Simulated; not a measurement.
# Mo2Rh: from a guess to a relaxed structure, part 2 of 3

The task: take a trial cell of Mo2Rh to zero force and stress.

DFT PBE, scalar-relativistic, plane waves, PAW.

**3. A loose first relaxation**

input.yaml

```yaml
crystal:
  lattice:
    - [-3.08953851, 3.08953851, 3.1720276]
    - [3.08953851, -3.08953851, 3.1720276]
    - [3.08953851, 3.08953851, -3.1720276]
  atoms:
    - { symbol: Mo, position: [0.06267933, 0.56267933, 0.95468995] }
    - { symbol: Mo, position: [0.60798938, 0.10798938, 0.04531005] }
    - { symbol: Mo, position: [0.56267933, 0.60798938, 0.5] }
    - { symbol: Mo, position: [0.10798938, 0.06267933, 0.5] }
    - { symbol: Rh, position: [0.43586101, 0.93586101, 0.5] }
    - { symbol: Rh, position: [0.93586101, 0.43586101, 0.5] }
basis:
  ecutwfc: 420
kpoints:
  mp_grid: { grid: [4, 4, 4] }
hamiltonian:
  xc: pbe
scf:
  occupations: { method: gaussian, width: 0.1 }
  lower_state_search: "off"
output:
  forces: true
  stress: true
  eigenvalues: true
relax:
  adjacent_minimum: "off"
  f_tol: 0.04
  max_steps: 70
  cell: { stress_tol: 0.4 }
```

On the command line:

```console
$ dft run input.yaml --threads 1 --pin off --max-ram 2560MiB --backend cpu --events-out ev --progress --plain --runs-dir out
```

Log:

```text
Warning: RAYON_NUM_THREADS=1 ignored (pool sized by the plan → 1); use --threads N
Engine: dft, aarch64-unknown-linux-gnu
Pseudopotentials: kind: paw
Pseudopotential: Mo, paw, valence charge 14, recommended cutoff 420 eV (normal), Mo.paw
Pseudopotential: Rh, paw, valence charge 17, recommended cutoff 420 eV (normal), Rh.paw
Functional definition: PBE
  parameter kappa = 0.804
  parameter beta = 0.06672455060314922
  exchange = pbe_x(kappa = kappa, mu = beta*pi^2/3)
  correlation = pbe_c(beta = beta)
Crystal: 6 atoms, lattice volume = 121.111 Å³
Basis set: ecut = 420 eV, 2363 PW (Γ), exchange–correlation on 80×80×80 points (8 copies of the dense FFT grid, shifted against one another)
Bands: 54, of which v1, the nominal top of the filled ones, is band 45 counted from 1 (44 counted from 0)
Symmetry: 8 space group operations
Space group: I4cm (ITA 108), of the structure as read, at distance tolerance 4.9e-5 Å
k-points: 13 of 64 (time reversal used)
Non-local potential: Mo, projectors of the file, l = 0: 3, l = 1: 2, l = 2: 2, l = 3: 1
Non-local potential: Rh, projectors of the file, l = 0: 3, l = 1: 2, l = 2: 2, l = 3: 1
PAW form: soft (Blöchl's): semilocal exchange-correlation on the pseudo side does not see the compensation charge
PAW one-centre angular grid: Mo, 590 points (default); XC on 64 Gauss nodes
PAW one-centre angular grid: Rh, 590 points (default); XC on 64 Gauss nodes
Initial density: superposition of atomic densities (neutral atoms: chi_scale 0, normalization atom), corrected by the library's trained network
Initial wavefunctions: pseudopotential atomic-orbital guess
Functional: x = pbe(κ = 0.804, μ = 0.2195149727645171), c = pbe(β = 0.06672455060314922)
SCF iter   1: F=—  HF=-32616.636495 eV  |F-HF|=—  |Δ(HF+E_count)|=         —  Δρ=1.30e-2  dr2=1.25e-1  ethr=1.77e-3  ⟨swp⟩=4.8  Hψ=2384  notcnv=0
preconditioner: auto → Kerker (q_TF=auto, 2.597 Å⁻¹)  [metal: Δε(μ)=0.034 eV  Ē_g=4.377 eV  σ=0.100 eV  W_gap=0.19  n_scr=42 (ndim 8)  ℏωp=21.9 eV  f_vac=0.004  D(μ)=10.50/eV (n_scr^D=134)]
SCF iter   2: F=—  HF=-32616.621743 eV  |F-HF|=—  |Δ(HF+E_count)|=   1.48e-2  Δρ=6.40e-3  dr2=2.68e-2  ethr=1.39e-4  ⟨swp⟩=1.0  Hψ=819  notcnv=0
SCF iter   3: F=—  HF=-32616.617145 eV  |F-HF|=—  |Δ(HF+E_count)|=   4.60e-3  Δρ=1.08e-3  dr2=1.02e-3  ethr=2.98e-5  ⟨swp⟩=2.0  Hψ=926  notcnv=0
SCF iter   4: F=—  HF=-32616.617174 eV  |F-HF|=—  |Δ(HF+E_count)|=   2.87e-5  Δρ=2.65e-4  dr2=1.01e-4  ethr=1.13e-6  ⟨swp⟩=2.5  Hψ=1041  notcnv=0
SCF iter   5: F=—  HF=-32616.617175 eV  |F-HF|=—  |Δ(HF+E_count)|=   9.40e-7  Δρ=9.17e-5  dr2=1.21e-5  ethr=1.12e-7  ⟨swp⟩=2.2  Hψ=936  notcnv=0
SCF iter   6: F=—  HF=-32616.617175 eV  |F-HF|=—  |Δ(HF+E_count)|=   5.58e-7  Δρ=2.99e-5  dr2=1.41e-6  ethr=1.35e-8  ⟨swp⟩=2.2  Hψ=887  notcnv=0
SCF iter   7: F=—  HF=-32616.617176 eV  |F-HF|=—  |Δ(HF+E_count)|=   4.29e-7  Δρ=1.14e-5  dr2=1.71e-7  ethr=1.56e-9  ⟨swp⟩=2.0  Hψ=786  notcnv=0
SCF iter   8: F=-32616.617176 eV  HF=-32616.617176 eV  |F-HF|=2.73e-9  |Δ(HF+E_count)|=   5.21e-8  Δρ=5.30e-6  dr2=1.72e-8  ethr=1.11e-10  ⟨swp⟩=8.1  Hψ=2454  notcnv=0
SCF 1 converged in 8 iterations: F = -32616.617176 eV  dr2 = 1.72e-8
relax step   1: F+E_penalty+E_count = -32616.61717588 eV  Δ(F+E_penalty+E_count) = +0.000e0 eV  max|allowed force component| = 7.177e0 eV/Å  Δτ_max = 0.0000 Å  P = +17.408 GPa  Ω = 121.111 Å³  (8 SCF iters, dr2 threshold 1.00e-7 eV, accepted)
Crystal: 6 atoms, lattice volume = 122.485 Å³
Basis set: ecut = 420 eV, 2387 PW (Γ), exchange–correlation on 80×80×80 points (8 copies of the dense FFT grid, shifted against one another)
Initial density: handed on by an earlier stage of this run
Initial wavefunctions: those handed on with the density
iter 1 solved again at ethr=5.84e-4 eV; its pass at ethr=3.10e-3 eV (dr2=5.25e-1 eV) is discarded
SCF iter   1: F=—  HF=-32621.454745 eV  |F-HF|=—  |Δ(HF+E_count)|=         —  Δρ=2.67e-2  dr2=5.33e-1  ethr=5.84e-4  ⟨swp⟩=1.0  Hψ=3355  notcnv=0
preconditioner: auto → Kerker (q_TF=auto, 2.592 Å⁻¹)  [metal: Δε(μ)=0.014 eV  Ē_g=3.905 eV  σ=0.100 eV  W_gap=0.08  n_scr=42 (ndim 8)  ℏωp=21.7 eV  f_vac=0.002  D(μ)=12.04/eV (n_scr^D=140)]
SCF iter   2: F=—  HF=-32621.371797 eV  |F-HF|=—  |Δ(HF+E_count)|=   8.29e-2  Δρ=1.39e-2  dr2=1.61e-1  ethr=5.84e-4  ⟨swp⟩=2.1  Hψ=790  notcnv=0
SCF iter   3: F=—  HF=-32621.350038 eV  |F-HF|=—  |Δ(HF+E_count)|=   2.18e-2  Δρ=2.98e-3  dr2=5.94e-3  ethr=1.79e-4  ⟨swp⟩=2.1  Hψ=1308  notcnv=0
SCF iter   4: F=—  HF=-32621.349528 eV  |F-HF|=—  |Δ(HF+E_count)|=   5.10e-4  Δρ=8.51e-4  dr2=5.24e-4  ethr=6.60e-6  ⟨swp⟩=2.2  Hψ=1158  notcnv=0
SCF iter   5: F=—  HF=-32621.349522 eV  |F-HF|=—  |Δ(HF+E_count)|=   6.20e-6  Δρ=2.72e-4  dr2=1.12e-4  ethr=5.83e-7  ⟨swp⟩=2.1  Hψ=1212  notcnv=0
SCF iter   6: F=—  HF=-32621.349510 eV  |F-HF|=—  |Δ(HF+E_count)|=   1.12e-5  Δρ=1.39e-4  dr2=1.70e-5  ethr=1.24e-7  ⟨swp⟩=2.5  Hψ=1098  notcnv=0
SCF iter   7: F=—  HF=-32621.349509 eV  |F-HF|=—  |Δ(HF+E_count)|=   1.60e-6  Δρ=4.29e-5  dr2=2.83e-6  ethr=1.88e-8  ⟨swp⟩=2.5  Hψ=1092  notcnv=0
SCF iter   8: F=-32621.349509 eV  HF=-32621.349509 eV  |F-HF|=4.87e-8  |Δ(HF+E_count)|=   1.09e-7  Δρ=2.03e-5  dr2=2.61e-7  ethr=6.67e-10  ⟨swp⟩=5.3  Hψ=2616  notcnv=0
SCF 2 converged in 8 iterations: F = -32621.349509 eV  dr2 = 2.61e-7
relax step   2: F+E_penalty+E_count = -32621.34950869 eV  Δ(F+E_penalty+E_count) = -4.732e0 eV  max|allowed force component| = 4.156e0 eV/Å  Δτ_max = 0.1947 Å  P = -3.945 GPa  Ω = 122.485 Å³  energy of the carried Pulay correction = -5.357e-4 eV  (8 SCF iters, dr2 threshold 6.00e-7 eV, accepted)
Crystal: 6 atoms, lattice volume = 115.173 Å³
Basis set: ecut = 420 eV, 2235 PW (Γ), exchange–correlation on 80×80×80 points (8 copies of the dense FFT grid, shifted against one another)
iter 1 solved again at ethr=4.28e-4 eV; its pass at ethr=3.10e-3 eV (dr2=3.85e-1 eV) is discarded
SCF iter   1: F=—  HF=-32623.421323 eV  |F-HF|=—  |Δ(HF+E_count)|=         —  Δρ=2.44e-2  dr2=3.89e-1  ethr=4.28e-4  ⟨swp⟩=1.0  Hψ=3293  notcnv=0
preconditioner: auto → Kerker (q_TF=auto, 2.618 Å⁻¹)  [metal: Δε(μ)=0.046 eV  Ē_g=3.882 eV  σ=0.100 eV  W_gap=0.25  n_scr=42 (ndim 8)  ℏωp=22.4 eV  f_vac=0.000  D(μ)=10.09/eV (n_scr^D=134)]
SCF iter   2: F=—  HF=-32623.352486 eV  |F-HF|=—  |Δ(HF+E_count)|=   6.88e-2  Δρ=1.25e-2  dr2=1.14e-1  ethr=4.28e-4  ⟨swp⟩=2.5  Hψ=1047  notcnv=0
SCF iter   3: F=—  HF=-32623.338500 eV  |F-HF|=—  |Δ(HF+E_count)|=   1.40e-2  Δρ=3.11e-3  dr2=5.24e-3  ethr=1.27e-4  ⟨swp⟩=2.0  Hψ=1312  notcnv=0
SCF iter   4: F=—  HF=-32623.338499 eV  |F-HF|=—  |Δ(HF+E_count)|=   1.62e-6  Δρ=7.53e-4  dr2=3.99e-4  ethr=5.83e-6  ⟨swp⟩=2.2  Hψ=1268  notcnv=0
SCF iter   5: F=—  HF=-32623.338525 eV  |F-HF|=—  |Δ(HF+E_count)|=   2.61e-5  Δρ=2.41e-4  dr2=6.74e-5  ethr=4.44e-7  ⟨swp⟩=1.1  Hψ=703  notcnv=0
SCF iter   6: F=—  HF=-32623.338519 eV  |F-HF|=—  |Δ(HF+E_count)|=   6.35e-6  Δρ=1.08e-4  dr2=1.30e-5  ethr=7.49e-8  ⟨swp⟩=2.2  Hψ=1044  notcnv=0
SCF iter   7: F=—  HF=-32623.338517 eV  |F-HF|=—  |Δ(HF+E_count)|=   1.40e-6  Δρ=3.27e-5  dr2=1.40e-6  ethr=1.45e-8  ⟨swp⟩=2.5  Hψ=1072  notcnv=0
SCF iter   8: F=-32623.338517 eV  HF=-32623.338517 eV  |F-HF|=5.88e-8  |Δ(HF+E_count)|=   1.13e-7  Δρ=1.79e-5  dr2=1.88e-7  ethr=6.67e-10  ⟨swp⟩=4.8  Hψ=2361  notcnv=0
SCF 3 converged in 8 iterations: F = -32623.338517 eV  dr2 = 1.88e-7
relax step   3: F+E_penalty+E_count = -32623.33851726 eV  Δ(F+E_penalty+E_count) = -1.989e0 eV  max|allowed force component| = 1.661e0 eV/Å  Δτ_max = 0.1949 Å  P = -5.253 GPa  Ω = 115.173 Å³  energy of the carried Pulay correction = +2.387e-3 eV  (8 SCF iters, dr2 threshold 6.00e-7 eV, accepted)
[... 13 lines left out ...]
relax step   4: F+E_penalty+E_count = -32624.15758961 eV  Δ(F+E_penalty+E_count) = -8.191e-1 eV  max|allowed force component| = 4.496e-2 eV/Å  Δτ_max = 0.2000 Å  P = -0.418 GPa  Ω = 108.037 Å³  energy of the carried Pulay correction = +5.420e-3 eV  (8 SCF iters, dr2 threshold 6.00e-7 eV, accepted)
[... 13 lines left out ...]
relax step   5: F+E_penalty+E_count = -32624.45762900 eV  Δ(F+E_penalty+E_count) = -3.000e-1 eV  max|allowed force component| = 9.720e-2 eV/Å  Δτ_max = 0.0264 Å  P = +5.589 GPa  Ω = 105.054 Å³  energy of the carried Pulay correction = +6.744e-3 eV  (7 SCF iters, dr2 threshold 6.00e-7 eV, accepted)
[... 13 lines left out ...]
relax step   6: F+E_penalty+E_count = -32624.48844696 eV  Δ(F+E_penalty+E_count) = -3.082e-2 eV  max|allowed force component| = 5.414e-2 eV/Å  Δτ_max = 0.0121 Å  P = +7.599 GPa  Ω = 105.240 Å³  energy of the carried Pulay correction = +6.661e-3 eV  (7 SCF iters, dr2 threshold 6.00e-7 eV, accepted)
[... 12 lines left out ...]
relax step   7: F+E_penalty+E_count = -32624.61862707 eV  Δ(F+E_penalty+E_count) = -1.302e-1 eV  max|allowed force component| = 1.603e-1 eV/Å  Δτ_max = 0.0183 Å  P = -0.015 GPa  Ω = 108.299 Å³  energy of the carried Pulay correction = +5.305e-3 eV  (7 SCF iters, dr2 threshold 6.00e-7 eV, accepted)
[... 11 lines left out ...]
relax step   8: F+E_penalty+E_count = -32624.63206646 eV  Δ(F+E_penalty+E_count) = -1.344e-2 eV  max|allowed force component| = 1.255e-2 eV/Å  Δτ_max = 0.0269 Å  P = -0.031 GPa  Ω = 108.436 Å³  energy of the carried Pulay correction = +5.245e-3 eV  (6 SCF iters, dr2 threshold 6.00e-7 eV, accepted)
Basis set: ecut = 420 eV, 2129 PW (Γ), exchange–correlation on 72×72×72 points (8 copies of the dense FFT grid, shifted against one another)
Initial wavefunctions: pseudopotential atomic-orbital guess (no wavefunctions were taken with the density)
iter 1 solved again at ethr=1.13e-7 eV; its pass at ethr=3.10e-3 eV (dr2=1.01e-4 eV) is discarded
SCF iter   1: F=—  HF=-32624.629178 eV  |F-HF|=—  |Δ(HF+E_count)|=         —  Δρ=3.39e-4  dr2=1.33e-5  ethr=1.13e-7  ⟨swp⟩=3.9  Hψ=4407  notcnv=0
preconditioner: auto → Kerker (q_TF=auto, 2.645 Å⁻¹)  [metal: Δε(μ)=0.063 eV  Ē_g=4.044 eV  σ=0.100 eV  W_gap=0.34  n_scr=34 (ndim 8)  ℏωp=23.1 eV  f_vac=0.000  D(μ)=7.95/eV (n_scr^D=86)]
SCF iter   2: F=—  HF=-32624.629279 eV  |F-HF|=—  |Δ(HF+E_count)|=   1.01e-4  Δρ=1.72e-4  dr2=3.09e-6  ethr=1.48e-8  ⟨swp⟩=1.3  Hψ=839  notcnv=0
SCF iter   3: F=—  HF=-32624.629318 eV  |F-HF|=—  |Δ(HF+E_count)|=   3.86e-5  Δρ=1.89e-5  dr2=7.31e-8  ethr=3.43e-9  ⟨swp⟩=2.0  Hψ=1270  notcnv=0
SCF iter   4: F=—  HF=-32624.629318 eV  |F-HF|=—  |Δ(HF+E_count)|=   2.41e-7  Δρ=2.35e-6  dr2=5.06e-9  ethr=8.12e-11  ⟨swp⟩=2.0  Hψ=1153  notcnv=0
iter 5 did not close the SCF: its close was put off for the readings that it lacked (scf_convergence_deferred on its scf_iter line)
SCF iter   5: F=-32624.629318 eV  HF=-32624.629318 eV  |F-HF|=5.78e-10  |Δ(HF+E_count)|=  4.69e-10  Δρ=8.25e-7  dr2=1.61e-9  ethr=5.62e-12  ⟨swp⟩=1.6  Hψ=716  notcnv=0
SCF iter   6: F=-32624.629318 eV  HF=-32624.629318 eV  |F-HF|=4.73e-11  |Δ(HF+E_count)|=  6.91e-11  Δρ=4.17e-7  dr2=1.70e-10  ethr=1.79e-12  ⟨swp⟩=2.3  Hψ=2117  notcnv=0
SCF 9 converged in 6 iterations: F = -32624.629318 eV  dr2 = 1.70e-10
relax step   9: F+E_penalty+E_count = -32624.62931806 eV  Δ(F+E_penalty+E_count) = +2.748e-3 eV  max|allowed force component| = 1.248e-2 eV/Å  Δτ_max = 0.0000 Å  P = -0.047 GPa  Ω = 108.436 Å³  stress off target by 1.01e-1 GPa  SCF on the basis re-selected at this cell (its energy is not comparable with the rows above)  (6 SCF iters)
basis re-selected at this cell: Δ(F+E_penalty+E_count) = +2.748e-3 eV, ΔP = -0.016 GPa vs the last step (what re-selecting the basis moved, of the pressure what is left beyond the Pulay correction that the steps carried, after the strain that the cell walked since its last selection, with what the two solves' SCF thresholds leave and, on support functions, any second-order correction that the steps lacked; it is no measure of the basis error at this ecutwfc). The dense FFT grid was sized anew with the basis: this SCF ran on 36×36×36 points, the steps before it on 40×40×40, so part of this shift can come from that change (see relax.cell in the input reference). This SCF's stress stands 1.01e-1 GPa from its target on what of the cell is left free (relax.cell.stress_tol is 4.00e-1 GPa) and its largest allowed force component is 1.25e-2 eV/Å (relax.f_tol is 4.00e-2 eV/Å): within both
SCF converged after 6 iterations
Free energy (F): -32624.629318 eV
Harris-Foulkes:  -32624.629318 eV  (|F-HF|=4.73e-11)
Internal energy: -32624.589570 eV  (E = F + TS)
E sigma→0 (E₀):  -32624.609444 eV
Entropy (-TS):   -0.039748 eV (-6.625 meV/atom)
Fermi energy:    17.280625 eV
--- Per-component energies (eV) ---
  E_band       = -785.438381
  E_kinetic    = 2904.883153
  E_local      = -8916.565804  (includes V_loc(G=0)·N_el)
  E_nonlocal   = 1282.757539
  E_hartree    = 3263.937438
  E_xc         = -1172.784408
  E_vxc        = -1466.501154  (∫ρ·V_xc dr)
  E_paw        = -19978.946904  (= ΣΔE_a)
  E_vpaw       = -1117.888497  (= ΣTr[D̂ρ^β])
  E_aug_tail   = 0.001963  (compensation charges beyond the density's cutoff)
  E_ewald      = -10007.872548
  E_smearing   = -0.039748  (= −TS)
  E_closure    = 0.000000  (closes the sum)
  Σ components = -32624.629318   (vs F -32624.629318, Δ=0.00e0)
--- Forces (eV/Å), atoms counted from 1 ---
  atom   1  Mo    -0.00107735    -0.00107735     0.00624179
  atom   2  Mo     0.00107735     0.00107735     0.00624179
  atom   3  Mo     0.00107735    -0.00107735     0.00624179
  atom   4  Mo    -0.00107735     0.00107735     0.00624179
  atom   5  Rh    -0.00000000     0.00000000    -0.01248477
  atom   6  Rh    -0.00000000     0.00000000    -0.01248477
  max |Σ_I F_I| component: 2.40e-6 eV/Å
--- Stress (GPa, compression-positive) ---
       -0.100829       0.000000      -0.000000
        0.000000      -0.100829       0.000000
       -0.000000       0.000000       0.060176
  P = ⅓ Tr σ = -0.0472 GPa (-0.472 kbar)
--- Band table (eV; the first three rows and the last of 13) ---
  k-point 0: bands = ["-61.9050", "-61.8701", "-43.9025", "-43.8658", "-43.7660", "-43.7660", "-30.0042", "-29.8421", "-29.8421", "-29.7955", "-29.7955", "-29.6269", "-18.3702", "-18.3702", "-18.0606", "-18.0606", "-18.0093", "-17.9128", "-17.8324", "-17.8324", "-17.7931", "-17.6739", "-17.4241", "-17.3966", "10.0970", "11.3234", "11.3234", "11.3500", "11.8272", "12.0082", "12.0652", "12.0735", "12.3534", "14.2393", "14.3003", "14.3003", "15.5784", "16.1393", "16.7670", "16.7670", "16.7755", "16.8738", "17.8606", "18.0220", "19.0029", "19.0029", "19.2925", "19.2925", "19.3567", "19.4673", "19.5906", "19.7448", "19.7448", "20.3283"]
  k-point 1: bands = ["-61.9049", "-61.8701", "-43.8979", "-43.8719", "-43.7663", "-43.7660", "-29.9993", "-29.8420", "-29.8309", "-29.7955", "-29.7922", "-29.6265", "-18.3842", "-18.3703", "-18.0569", "-18.0345", "-17.9867", "-17.8777", "-17.8667", "-17.8603", "-17.8331", "-17.7088", "-17.4216", "-17.4020", "10.5676", "11.4705", "11.6281", "11.9011", "11.9357", "12.3023", "12.3811", "12.6670", "12.7383", "14.3228", "14.5463", "14.7340", "15.2304", "15.8325", "15.9579", "16.6437", "16.6913", "16.9131", "16.9729", "17.1121", "17.3994", "17.4317", "18.2707", "18.2767", "18.6563", "18.6708", "19.2337", "19.2380", "19.2635", "19.6016"]
  k-point 2: bands = ["-61.9048", "-61.8701", "-43.8873", "-43.8841", "-43.7667", "-43.7660", "-29.9943", "-29.8418", "-29.8196", "-29.7955", "-29.7890", "-29.6262", "-18.3982", "-18.3705", "-18.0509", "-17.9948", "-17.9349", "-17.9035", "-17.9023", "-17.9018", "-17.7947", "-17.7916", "-17.4161", "-17.4103", "11.0704", "11.6320", "11.8821", "11.9367", "12.8224", "12.8260", "13.2621", "13.4432", "14.3368", "14.3457", "14.5085", "14.6807", "14.6990", "14.8551", "15.3499", "15.5421", "15.5756", "15.8725", "16.1592", "16.9038", "16.9921", "17.0772", "17.5374", "18.0397", "18.1658", "18.2159", "18.4677", "18.5304", "19.1749", "19.2385"]
  k-point 12: bands = ["-61.9047", "-61.8701", "-43.8872", "-43.8872", "-43.7861", "-43.7473", "-29.9845", "-29.8193", "-29.8193", "-29.7890", "-29.7890", "-29.6254", "-18.4254", "-18.3716", "-18.1849", "-18.0355", "-17.9893", "-17.9893", "-17.9139", "-17.7729", "-17.7358", "-17.7358", "-17.4160", "-17.4160", "12.0501", "13.2130", "13.2130", "13.3106", "13.3106", "13.3919", "14.0046", "14.0604", "14.0604", "14.2109", "14.2374", "14.3955", "14.3955", "14.5265", "14.6000", "15.1875", "15.3696", "15.4058", "15.4058", "15.7678", "16.1894", "16.1894", "16.7660", "16.7660", "18.0258", "18.2096", "18.4843", "18.6003", "19.1283", "19.5333"]
--- Relaxed structure (8 steps of the walk, 8 accepted, 1 SCFs on fresh bases) ---
  F+E_penalty+E_count = -32624.62931806 eV   max|allowed force component| = 1.248e-2 eV/Å   (the final SCF, on the basis selected at the relaxed cell)
  cell:  # Å, volume = 108.4356 Å³
    - [-3.160223758159794, 3.160223758159794, 2.7144156367648447]
    - [3.160223758159794, -3.160223758159794, 2.7144156367648447]
    - [3.160223758159794, 3.160223758159794, -2.7144156367648447]
  atoms:
    - { symbol: Mo, position: [0.03538048438450983, 0.5353804843845099, 1.0000421996501436] }
    - { symbol: Mo, position: [0.5353382847343662, 0.03533828473436618, -4.219965014359839e-5] }
    - { symbol: Mo, position: [0.5353804843845098, 0.5353382847343662, 0.5] }
    - { symbol: Mo, position: [0.03533828473436618, 0.03538048438450983, 0.5] }
    - { symbol: Rh, position: [0.5358109508811241, 1.035810950881124, 0.49999999999999994] }
    - { symbol: Rh, position: [1.035810950881124, 0.5358109508811241, 0.49999999999999994] }
```

It took 74 s on 1 thread of Arm Neoverse V2, shared host; peak memory 0.39 GiB.

The steps of the relaxation:

```
step  energy from step 1 (eV/cell)  largest force component (eV/Å)  pressure (GPa)  volume (Å³)
   1                        0.0000                          7.1765           17.41       121.11
   2                       -4.7323                          4.1564           -3.95       122.49
   3                       -6.7213                          1.6615           -5.25       115.17
   4                       -7.5404                          0.0450           -0.42       108.04
   5                       -7.8405                          0.0972            5.59       105.05
   6                       -7.8713                          0.0541            7.60       105.24
   7                       -8.0015                          0.1603           -0.01       108.30
   8                       -8.0149                          0.0126           -0.03       108.44
   9                       -8.0121                          0.0125           -0.05       108.44
```

Step 1 is the start. Step 9 repeats the geometry before it on a plane-wave basis chosen anew for that cell, so its energy need not be comparable with the rows above.

Lengths and angles in the start's conventional setting:

|  | before | after | change |
| --- | --- | --- | --- |
| a (Å) | 6.179 | 6.320 | +2.3 % |
| b (Å) | 6.179 | 6.320 | +2.3 % |
| c (Å) | 6.344 | 5.429 | -14.4 % |
| volume (Å³/atom) | 20.19 | 18.07 | -10.5 % |
| shortest distance (Å) | 2.087 | 2.613 | +25.2 % |
| space group (0.01 Å) | I4cm | P4/mmm | changed |

**4. Spin check on a coarse mesh**

input.yaml

```yaml
crystal:
  lattice:
    - [4.4692312989, 0.0, 0.0]
    - [0.0, 4.4692312989, 0.0]
    - [0.0, 0.0, 2.7144156368]
  atoms:
    - { symbol: Mo, position: [0.5, 0.0, 0.0], spin: 1.0 }
    - { symbol: Mo, position: [0.0, 0.5, 0.0], spin: 1.0 }
    - { symbol: Rh, position: [0.5, 0.5, 0.5], spin: 1.0 }
basis:
  ecutwfc: 420
kpoints:
  mp_grid: { grid: [4, 4, 6] }
hamiltonian:
  xc: pbe
scf:
  occupations: { method: gaussian, width: 0.1 }
  lower_state_search: "off"
output:
  forces: true
  stress: true
  eigenvalues: true
  populations: true
magnetization:
  spin_polarized: true
```

On the command line:

```console
$ dft run input.yaml --threads 1 --pin off --max-ram 2560MiB --backend cpu --events-out ev --progress --plain --runs-dir out
```

Log (excerpt; [...] marks lines left out):

```text
[...]
SCF converged after 17 iterations
Magnetization: 0.0000 μB (22.5000 up, 22.5000 down)
Absolute magnetization: 0.0000 μB (∫|ρ↑−ρ↓|, with the PAW one-centre terms)
Spin contamination: 0.0000 ħ² per cell (⟨S²⟩ above its minimum at these occupations)
Per-site moments (μB) at R_I (Å): [(1.0195325841450872e-5, 1.0784741432928664), (1.019532584193462e-5, 1.0784741432928664), (7.920785379600639e-6, 1.0784741432928664)]
[...]
--- Stress (GPa, compression-positive) ---
        1.204432      -0.000000      -0.000000
       -0.000000       1.204432      -0.000000
       -0.000000      -0.000000      -3.636774
  P = ⅓ Tr σ = -0.4093 GPa (-4.093 kbar)
--- Band table (eV; the first three rows and the last of 48) ---
[...]
--- Löwdin populations: 3 sites ---
  site symbol       q [e]    m [muB]
     0     Mo     13.9393     0.0000
     1     Mo     13.9393     0.0000
     2     Rh     16.9054     0.0000
  spilling = 0.004798 (of n_electrons = 45.000000)
```

Wall time 8 s (1 thread of Arm Neoverse V2, shared host); peak memory 0.34 GiB.

Site by site:

| atom | Löwdin electrons |
| --- | --- |
| Mo1 | 13.94 |
| Mo2 | 13.94 |
| Rh3 | 16.91 |

The Löwdin counts miss 0.22 of the 45 electrons, which the atomic orbitals do not span, so they are no charges.

The same cell is solved with trial moments on Mo and Rh. The largest site moment that stays is 0.00 μB and the cell's total 0.00 μB. The workflow keeps spin only above 0.25 μB on a site, so the next run goes without spin.

(Part 2 of 3 ends here.)
